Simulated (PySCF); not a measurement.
# MnBr5 (-2): ligand-field states

What do calculations give for the ligand-field states of MnBr5 (-2)?

Computed with PySCF 2.14.0 and routines of our own; the level stands in each step. Atoms count from 0.

## 1. The system as given

6 atoms, charge -2, states of the metal's open shell are computed; geometry from: model geometry, bond lengths from ionic radii.

## 2. Ligand-field states: state-averaged CASSCF in water

The job: settings as JSON, then the geometry in Å.

```
{"job": {"kind": "lf", "basis": {"metal": "x2c-TZVPall", "ligand": "x2c-SVPall"}, "nevpt": true, "solvent": "water"}, "charge": -2, "metal": "Mn", "open_shell": "d4"}
Mn     0.000000     0.000000     0.000000
Br     0.000000     0.000000     2.445000
Br     2.407855     0.000000    -0.424570
Br    -2.407855     0.000000    -0.424570
Br     0.000000     2.407855    -0.424570
Br    -0.000000    -2.407855    -0.424570
```

Level: state-averaged CASSCF of the metal d shell, SC-NEVPT2 on the averaged canonical orbitals, state-interaction spin-orbit coupling.

Command:

```
OMP_NUM_THREADS=1 python lf_run.py task.json out
```

The driver reads the jobs from task.json and runs them one after another.

Output:

```text
basis functions 208, electrons 202, active (4e, 5o)
stage 1: DIIS on the effective Fock matrix, level shift 0.30
cycle   1  E = -14171.4012528108  dE = -1.417e+04  max|g| = 3.109e+00
cycle   2  E = -14176.2874323344  dE = -4.886e+00  max|g| = 1.221e+00
cycle   3  E = -14177.5260482429  dE = -1.239e+00  max|g| = 5.877e-01
cycle   4  E = -14177.5368920267  dE = -1.084e-02  max|g| = 2.711e-01
cycle   5  E = -14177.6035610958  dE = -6.667e-02  max|g| = 8.653e-02
cycle   6  E = -14177.5704907267  dE =  3.307e-02  max|g| = 1.284e-01
cycle   7  E = -14177.3752721596  dE =  1.952e-01  max|g| = 3.641e-01
cycle   8  E = -14176.4930226869  dE =  8.822e-01  max|g| = 7.551e-01
cycle   9  E = -14175.2284756770  dE =  1.265e+00  max|g| = 1.452e+00
cycle  10  E = -14173.2562997833  dE =  1.972e+00  max|g| = 2.441e+00
cycle  11  E = -14171.0167809697  dE =  2.240e+00  max|g| = 2.708e+00
cycle  12  E = -14169.7326804029  dE =  1.284e+00  max|g| = 2.365e+00
cycle  13  E = -14169.2429222428  dE =  4.898e-01  max|g| = 2.449e+00
cycle  14  E = -14169.0740993095  dE =  1.688e-01  max|g| = 2.488e+00
cycle  15  E = -14169.0768483183  dE = -2.749e-03  max|g| = 2.493e+00
stage 2: quasi-Newton rotations from the point of smallest gradient
cycle  17  E = -14177.6081083625  dE = -4.547e-03  max|g| = 6.397e-02
cycle  18  E = -14177.6113075833  dE = -3.199e-03  max|g| = 1.068e-02
cycle  19  E = -14177.6115651209  dE = -2.575e-04  max|g| = 2.369e-03
cycle  20  E = -14177.6115799829  dE = -1.486e-05  max|g| = 7.443e-04
cycle  21  E = -14177.6115814555  dE = -1.473e-06  max|g| = 2.138e-04
cycle  22  E = -14177.6115815639  dE = -1.084e-07  max|g| = 5.800e-05
cycle  23  E = -14177.6115815730  dE = -9.055e-09  max|g| = 1.642e-05
cycle  24  E = -14177.6115815739  dE = -8.895e-10  max|g| = 8.500e-06
converged average energy = -14177.6115815739

 mult deg   label        CASSCF/cm-1   NEVPT2/cm-1
   5   1   5B1                 0.0           0.0
   5   1   5A1              8919.9       12077.0
   3   1   3A2             19775.4       16019.1
   3   2   3E              19566.2       16125.3
   5   2   5E              14033.3       19511.0
   5   1   5B2             13907.1       20016.7
   3   1   3B1             21330.7       20499.4
   3   2   3E              23931.6       21750.5
   3   1   3A2             24489.2       22243.0
   3   1   3A1             24705.7       24020.4
   1   1   1B2             30700.8       25244.6
   3   1   3B1             27359.1       25358.9
   1   2   1E              29989.0       26805.4
   1   1   1A1             30012.6       27267.0
   1   1   1B1             30180.2       27447.1
   3   1   3B2             28898.2       29307.1
   1   2   1E              33006.6       29714.1
   3   2   3E              29455.8       30405.5
   3   1   3A1             30665.0       31358.6
   1   1   1A1             35067.9       31459.8
   3   2   3E              30488.4       32724.2
   1   1   1B1             35845.5       34101.7
   1   1   1A2             36209.2       34960.1
   3   1   3B1             33634.6       35049.6
   1   1   1A1             37178.5       35819.9
   3   1   3A1             35205.1       36602.5
   3   2   3E              34419.5       36751.7
   3   2   3E              34538.1       38044.5
   3   1   3B2             34067.0       38119.4
   3   1   3A2             33779.0       38134.1
   1   1   1B2             37939.6       38564.1
   1   2   1E              38914.8       39942.1
   1   1   1A1             43101.5       41527.0
   1   1   1B1             42342.7       41549.2
   3   2   3E              38257.9       41660.5
   3   1   3A2             38066.6       42101.5
   3   1   3B2             39424.6       42436.2
   3   1   3B2             43933.1       42538.2
   3   2   3E              43113.8       42833.4
   3   1   3B1             42535.7       42889.6
   3   1   3A1             42335.2       43017.0
   3   1   3A2             40108.9       44522.9
   1   2   1E              41795.9       44571.2
   1   1   1B2             49880.9       47906.7
   1   1   1B2             43954.8       48039.7
   1   1   1A1             47500.8       48179.5
   3   2   3E              43646.7       48334.3
   1   2   1E              48385.8       49264.5
   1   1   1A2             46417.8       50432.9
   1   1   1B1             49027.7       51420.6
   1   1   1A2             52776.0       51700.8
   1   2   1E              51039.9       52124.7
   1   2   1E              52667.3       52266.4
   3   1   3A2             58845.2       54743.8
   1   1   1B1             56713.2       55979.8
   1   1   1A1             56043.3       56599.6
   3   2   3E              60376.7       57042.6
   1   2   1E              58967.8       58802.0
   3   1   3A2             63896.4       59346.5
   1   1   1B2             59908.1       62186.3

spin-orbit levels / cm-1
      0.00  x1  5B1 1.00
      0.02  x1  5B1 1.00
      5.11  x2  5B1 1.00
      6.81  x1  5B1 1.00
  12058.90  x1  5A1 0.99
  12063.47  x2  5A1 1.00
  12076.82  x1  5A1 1.00
  12076.85  x1  5A1 1.00
  15912.75  x1  3E 0.58 3A2 0.41
  16000.39  x2  3A2 0.83 3E 0.17
  16015.29  x1  3E 1.00
  16114.22  x1  3A2 0.59 3E 0.41
  16159.19  x2  3E 0.83 3A2 0.17
  16243.39  x1  3E 1.00
  16259.47  x1  3E 1.00
  19330.49  x2  5E 1.00
  19379.88  x1  5E 0.95 5B2 0.04
  19385.97  x1  5E 0.95 5B2 0.04
  19448.42  x2  5E 0.90 5B2 0.09
  19497.27  x1  5E 0.84 5B2 0.15
  19595.04  x1  5E 0.99
  19659.86  x2  5E 0.95 5B2 0.05
  20045.62  x1  5B2 0.96 5E 0.04
  20046.18  x1  5B2 0.96 5E 0.04
  20086.58  x2  5B2 0.85 5E 0.13
  20096.94  x1  5B2 0.84 5E 0.14
  20507.34  x2  3B1 0.98
  20515.84  x1  3B1 0.98
  21484.94  x1  3E 0.84 3A2 0.14
  21637.95  x1  3E 0.99
```

It took 55 s on 1 thread of Arm Neoverse V1, shared host; peak memory 0.65 GiB.

From this job:

```tsv
quantity	value
spin-orbit constant ζ	258 cm⁻¹
```

Powder susceptibility:

```tsv
T (K)	χT (cm³ K/mol)	μ(eff)
2	2.482	4.46
5	2.823	4.75
10	2.934	4.84
20	2.968	4.87
30	2.975	4.88
50	2.979	4.88
75	2.981	4.88
100	2.983	4.88
150	2.985	4.89
200	2.987	4.89
250	2.989	4.89
300	2.990	4.89
```

## 3. Ligand-field states: state-averaged CASSCF (apical angle at 90°) in water

The job: settings as JSON, then the geometry in Å.

```
{"job": {"kind": "lf", "basis": {"metal": "x2c-TZVPall", "ligand": "x2c-SVPall"}, "nevpt": true, "solvent": "water", "reuse": true}, "charge": -2, "metal": "Mn", "open_shell": "d4"}
Mn     0.000000     0.000000     0.000000
Br     0.000000     0.000000     2.445000
Br     2.445000     0.000000     0.000000
Br    -2.445000     0.000000     0.000000
Br     0.000000     2.445000     0.000000
Br    -0.000000    -2.445000     0.000000
```

Method: state-averaged CASSCF of the metal d shell, SC-NEVPT2 on the averaged canonical orbitals, state-interaction spin-orbit coupling.

Output:

```text
basis functions 208, electrons 202, active (4e, 5o)
start from the orbitals of the previous structure
stage 1: DIIS on the effective Fock matrix, level shift 0.30
cycle   1  E = -14173.0490337511  dE = -1.417e+04  max|g| = 2.803e+00
cycle   2  E = -14176.7204648039  dE = -3.671e+00  max|g| = 5.741e-01
cycle   3  E = -14177.0804515154  dE = -3.600e-01  max|g| = 9.321e-01
cycle   4  E = -14177.4298334616  dE = -3.494e-01  max|g| = 2.159e-01
cycle   5  E = -14177.5548940344  dE = -1.251e-01  max|g| = 1.177e-01
cycle   6  E = -14177.5119187813  dE =  4.298e-02  max|g| = 9.397e-02
cycle   7  E = -14177.3202186354  dE =  1.917e-01  max|g| = 3.523e-01
cycle   8  E = -14176.6582747189  dE =  6.619e-01  max|g| = 7.908e-01
cycle   9  E = -14175.5944785529  dE =  1.064e+00  max|g| = 1.532e+00
cycle  10  E = -14174.0427396701  dE =  1.552e+00  max|g| = 1.984e+00
cycle  11  E = -14172.2648597496  dE =  1.778e+00  max|g| = 2.760e+00
cycle  12  E = -14170.8455192508  dE =  1.419e+00  max|g| = 2.722e+00
cycle  13  E = -14169.8443785652  dE =  1.001e+00  max|g| = 2.344e+00
cycle  14  E = -14169.6193385692  dE =  2.250e-01  max|g| = 2.367e+00
cycle  15  E = -14169.3936002559  dE =  2.257e-01  max|g| = 2.408e+00
stage 2: quasi-Newton rotations from the point of smallest gradient
cycle  17  E = -14177.5770603829  dE = -6.514e-02  max|g| = 4.421e-02
cycle  18  E = -14177.5842384038  dE = -7.178e-03  max|g| = 2.659e-02
cycle  19  E = -14177.5855158588  dE = -1.277e-03  max|g| = 5.277e-03
cycle  20  E = -14177.5855825081  dE = -6.665e-05  max|g| = 6.503e-03
cycle  21  E = -14177.5856338322  dE = -5.132e-05  max|g| = 1.276e-03
cycle  22  E = -14177.5856364240  dE = -2.592e-06  max|g| = 3.417e-04
cycle  23  E = -14177.5856366345  dE = -2.105e-07  max|g| = 1.517e-04
cycle  24  E = -14177.5856366544  dE = -1.986e-08  max|g| = 2.861e-05
cycle  25  E = -14177.5856366561  dE = -1.757e-09  max|g| = 7.193e-06
converged average energy = -14177.5856366561

 mult deg   label        CASSCF/cm-1   NEVPT2/cm-1
   5   1   5B1                 0.0           0.0
   5   1   5A1              8430.3       10810.7
   3   2   3E              18561.9       13222.4
   3   1   3A2             19358.9       14540.6
   3   1   3B1             21178.1       20327.8
   5   1   5B2             14295.4       20435.6
   5   2   5E              15683.5       21708.3
   3   1   3A2             24568.7       22215.0
   3   2   3E              24691.7       23044.7
   1   1   1B2             30415.6       24000.4
   1   2   1E              29214.5       24064.4
   3   1   3A1             24767.9       24089.7
   3   1   3B1             27328.7       25298.8
   1   1   1A1             29452.9       25323.2
   1   1   1B1             29992.3       26600.2
   3   1   3B2             28985.5       29057.4
   1   1   1A1             34168.9       29176.9
   3   2   3E              29241.1       30082.3
   3   1   3A1             30303.9       30198.3
   1   2   1E              33514.7       30934.1
   3   2   3E              31150.6       33045.4
   1   1   1B1             35713.8       33574.9
   3   1   3B1             33720.8       34379.2
   1   1   1A2             36133.9       34666.8
   3   1   3A1             34976.4       35635.8
   3   2   3E              35136.4       37020.2
   1   1   1B2             37825.1       37951.7
   3   1   3B2             34318.3       38282.2
   1   2   1E              38365.7       38542.7
   3   1   3A2             34470.7       38758.0
   1   1   1A1             39118.2       39063.0
   3   2   3E              35852.0       40173.1
   1   1   1B1             42392.4       41010.4
   1   1   1A1             43087.6       41313.3
   3   1   3B2             39865.8       42627.2
   3   1   3B2             44516.8       42705.6
   3   1   3A2             39207.9       42802.7
   3   1   3A1             42656.0       43408.6
   3   2   3E              39647.5       43471.7
   3   2   3E              43933.3       43540.2
   3   1   3B1             44094.6       45323.1
   1   2   1E              43129.9       46532.2
   3   1   3A2             41206.4       46546.6
   1   1   1B2             50019.2       47888.5
   1   1   1B2             44189.5       48340.0
   1   1   1A1             47761.2       48439.1
   1   2   1E              51286.0       49634.1
   3   2   3E              45213.2       50360.1
   1   2   1E              49829.0       51196.6
   1   1   1B1             49593.9       52084.3
   1   1   1A2             53183.2       52942.0
   1   1   1A2             48985.7       52983.0
   3   1   3A2             58864.4       55166.0
   1   2   1E              53601.9       55608.2
   1   1   1A1             57436.0       55663.0
   1   1   1B1             57027.7       56146.5
   3   2   3E              61159.7       58351.2
   3   1   3A2             64345.2       59674.7
   1   2   1E              60073.4       60010.6
   1   1   1B2             60447.2       62302.2

spin-orbit levels / cm-1
      0.00  x1  5B1 1.00
      0.02  x1  5B1 1.00
      6.07  x2  5B1 1.00
      8.09  x1  5B1 1.00
  10795.09  x1  5A1 0.99
  10798.89  x2  5A1 0.99
  10809.56  x1  5A1 1.00
  10809.61  x1  5A1 1.00
  13081.07  x1  3E 0.99
  13108.96  x1  3E 1.00
  13230.26  x2  3E 0.99
  13357.53  x1  3E 1.00
  13370.32  x1  3E 1.00
  14557.16  x2  3A2 0.99
  14567.86  x1  3A2 0.99
  20323.34  x2  3B1 0.96 5B2 0.03
  20330.06  x1  3B1 0.95 5B2 0.05
  20400.13  x1  5B2 0.92 3B1 0.05
  20405.61  x2  5B2 0.94 3B1 0.03
  20422.80  x1  5B2 0.99
  20423.05  x1  5B2 0.99
  21502.16  x2  5E 0.94 3A2 0.06
  21554.34  x1  5E 0.85 3A2 0.10 3E 0.04
  21618.78  x1  5E 0.97
  21689.36  x2  5E 0.94 3E 0.03
  21778.67  x1  5E 0.98
  21807.83  x1  5E 0.95
  21890.23  x2  5E 0.99
  22191.73  x1  3A2 0.78 5E 0.13 3E 0.08
  22234.88  x2  3A2 0.87 5E 0.09 3E 0.04
```

Wall time 48 s (1 thread of Arm Neoverse V1, shared host); peak memory 0.65 GiB.

Warnings kept with the result: strongly covalent, metal-shell active space is small for this complex.

From this job:

```tsv
quantity	value
spin-orbit constant ζ	260 cm⁻¹
```

Powder susceptibility:

```tsv
T (K)	χT (cm³ K/mol)	μ(eff)
2	2.414	4.39
20	2.965	4.87
100	2.984	4.88
300	2.992	4.89
```

## 4. Ligand-field states: state-averaged CASSCF (apical angle at 95°) in water

The job: settings as JSON, then the geometry in Å.

```
{"job": {"kind": "lf", "basis": {"metal": "x2c-TZVPall", "ligand": "x2c-SVPall"}, "nevpt": true, "solvent": "water", "reuse": true}, "charge": -2, "metal": "Mn", "open_shell": "d4"}
Mn     0.000000     0.000000     0.000000
Br     0.000000     0.000000     2.445000
Br     2.435696     0.000000    -0.213096
Br    -2.435696     0.000000    -0.213096
Br     0.000000     2.435696    -0.213096
Br    -0.000000    -2.435696    -0.213096
```

With the program's defaults for keys left out, this is: state-averaged CASSCF of the metal d shell, SC-NEVPT2 on the averaged canonical orbitals, state-interaction spin-orbit coupling.

Output:

```text
basis functions 208, electrons 202, active (4e, 5o)
start from the orbitals of the previous structure
stage 1: DIIS on the effective Fock matrix, level shift 0.30
cycle   1  E = -14175.8858634013  dE = -1.418e+04  max|g| = 1.544e+00
cycle   2  E = -14176.8647976868  dE = -9.789e-01  max|g| = 7.390e-01
cycle   3  E = -14176.9841177772  dE = -1.193e-01  max|g| = 1.108e+00
cycle   4  E = -14177.4608062915  dE = -4.767e-01  max|g| = 2.422e-01
cycle   5  E = -14177.2796863727  dE =  1.811e-01  max|g| = 5.390e-01
cycle   6  E = -14176.0761672840  dE =  1.204e+00  max|g| = 1.377e+00
cycle   7  E = -14174.3840215358  dE =  1.692e+00  max|g| = 2.116e+00
cycle   8  E = -14171.5459710039  dE =  2.838e+00  max|g| = 2.842e+00
cycle   9  E = -14170.0618074814  dE =  1.484e+00  max|g| = 2.299e+00
cycle  10  E = -14169.7265023732  dE =  3.353e-01  max|g| = 2.320e+00
cycle  11  E = -14169.7826499059  dE = -5.615e-02  max|g| = 2.312e+00
cycle  12  E = -14170.0186468168  dE = -2.360e-01  max|g| = 2.273e+00
cycle  13  E = -14170.2923624124  dE = -2.737e-01  max|g| = 2.227e+00
cycle  14  E = -14170.7265747680  dE = -4.342e-01  max|g| = 2.301e+00
cycle  15  E = -14171.2613213129  dE = -5.347e-01  max|g| = 2.439e+00
stage 2: quasi-Newton rotations from the point of smallest gradient
cycle  18  E = -14177.5462241443  dE = -8.542e-02  max|g| = 1.093e-01
cycle  19  E = -14177.5570477177  dE = -1.082e-02  max|g| = 1.867e-01
cycle  20  E = -14177.5984558360  dE = -4.141e-02  max|g| = 3.858e-02
cycle  21  E = -14177.6030961276  dE = -4.640e-03  max|g| = 1.611e-02
cycle  22  E = -14177.6035453665  dE = -4.492e-04  max|g| = 7.840e-03
cycle  23  E = -14177.6036275089  dE = -8.214e-05  max|g| = 9.655e-04
cycle  24  E = -14177.6036298708  dE = -2.362e-06  max|g| = 3.503e-04
cycle  25  E = -14177.6036302409  dE = -3.701e-07  max|g| = 1.291e-04
cycle  26  E = -14177.6036302734  dE = -3.248e-08  max|g| = 2.699e-05
cycle  27  E = -14177.6036302772  dE = -3.811e-09  max|g| = 7.701e-06
converged average energy = -14177.6036302772

 mult deg   label        CASSCF/cm-1   NEVPT2/cm-1
   5   1   5B1                 0.0           0.0
   5   1   5A1              8789.3       11589.2
   3   2   3E              19051.8       14690.6
   3   1   3A2             19614.0       15411.5
   5   1   5B2             14139.5       20229.8
   3   1   3B1             21294.9       20449.4
   5   2   5E              15025.2       20768.1
   3   1   3A2             24573.3       22273.4
   3   2   3E              24414.3       22552.6
   3   1   3A1             24792.3       24097.5
   1   1   1B2             30628.2       24766.1
   3   1   3B1             27391.5       25360.3
   1   2   1E              29619.5       25462.7
   1   1   1A1             29772.8       26427.7
   1   1   1B1             30138.2       27131.4
   3   1   3B2             29039.1       29285.4
   1   1   1A1             34597.8       30220.1
   1   2   1E              33362.2       30499.1
   3   2   3E              29532.3       30683.3
   3   1   3A1             30594.8       30930.0
   3   2   3E              30795.1       32580.4
   1   1   1B1             35877.6       33933.5
   1   1   1A2             36239.1       34867.9
   3   1   3B1             33817.2       34880.3
   3   1   3A1             35209.2       36278.1
   3   2   3E              34900.9       36902.3
   1   1   1A1             38311.7       37701.1
   3   1   3B2             34260.1       38247.3
   1   1   1B2             37989.7       38382.5
   3   1   3A2             34231.7       38536.7
   1   2   1E              38677.0       39262.7
   3   2   3E              35360.1       39385.1
   1   1   1B1             42469.5       41432.7
   1   1   1A1             43153.9       41480.0
   3   1   3B2             39765.0       42609.0
   3   2   3E              39099.0       42721.4
   3   1   3B2             44380.3       42769.8
   3   1   3A2             38964.1       42810.3
   3   2   3E              43687.3       43259.2
   3   1   3A1             42580.0       43265.1
   3   1   3B1             43525.4       44368.3
   3   1   3A2             40618.9       45472.6
   1   2   1E              42626.4       45702.3
   1   1   1B2             50017.6       47964.7
   1   1   1B2             44160.4       48248.9
   1   1   1A1             47747.2       48386.6
   3   2   3E              44593.9       49579.6
   1   2   1E              49245.2       50378.4
   1   2   1E              51348.4       50719.4
   1   1   1B1             49509.9       51979.1
   1   1   1A2             47943.3       52100.3
   1   1   1A2             53049.6       52281.9
   1   2   1E              53210.6       54359.9
   3   1   3A2             58922.9       55058.8
   1   1   1B1             56976.3       56109.1
   1   1   1A1             56955.2       56320.9
   3   2   3E              60916.3       57933.4
   1   2   1E              59744.8       59644.5
   3   1   3A2             64275.9       59656.9
   1   1   1B2             60418.6       62498.9

spin-orbit levels / cm-1
      0.00  x1  5B1 1.00
      0.02  x1  5B1 1.00
      5.54  x2  5B1 1.00
      7.38  x1  5B1 1.00
  11572.73  x1  5A1 0.99
  11576.83  x2  5A1 1.00
  11588.64  x1  5A1 1.00
  11588.68  x1  5A1 1.00
  14543.64  x1  3E 0.98
  14577.31  x1  3E 1.00
  14693.23  x2  3E 0.99
  14819.18  x1  3E 1.00
  14833.08  x1  3E 1.00
  15428.60  x2  3A2 0.99
  15440.86  x1  3A2 0.98
  20155.02  x1  5B2 0.91 5E 0.09
  20164.18  x2  5B2 0.91 5E 0.09
  20195.15  x1  5B2 0.92 5E 0.07
  20196.09  x1  5B2 0.93 5E 0.07
  20441.53  x2  3B1 0.98
  20449.47  x1  3B1 0.98
  20583.53  x2  5E 0.99
  20685.68  x1  5E 0.89 5B2 0.08
  20704.33  x1  5E 0.92 5B2 0.07
  20787.01  x2  5E 0.92 5B2 0.05
  20846.38  x1  5E 0.99
  20919.14  x1  5E 0.88 5B2 0.09
  20974.22  x2  5E 0.95 5B2 0.04
  22063.78  x1  3A2 0.59 3E 0.37 5E 0.03
  22192.10  x2  3A2 0.76 3E 0.21
```

Run time: 50 s. Hardware: 1 thread of Arm Neoverse V1, shared host; peak memory 0.64 GiB.

From this job:

```tsv
quantity	value
spin-orbit constant ζ	259 cm⁻¹
```

Powder susceptibility:

```tsv
T (K)	χT (cm³ K/mol)	μ(eff)
2	2.450	4.43
20	2.967	4.87
100	2.984	4.88
300	2.991	4.89
```

[end of part 1 of 2]
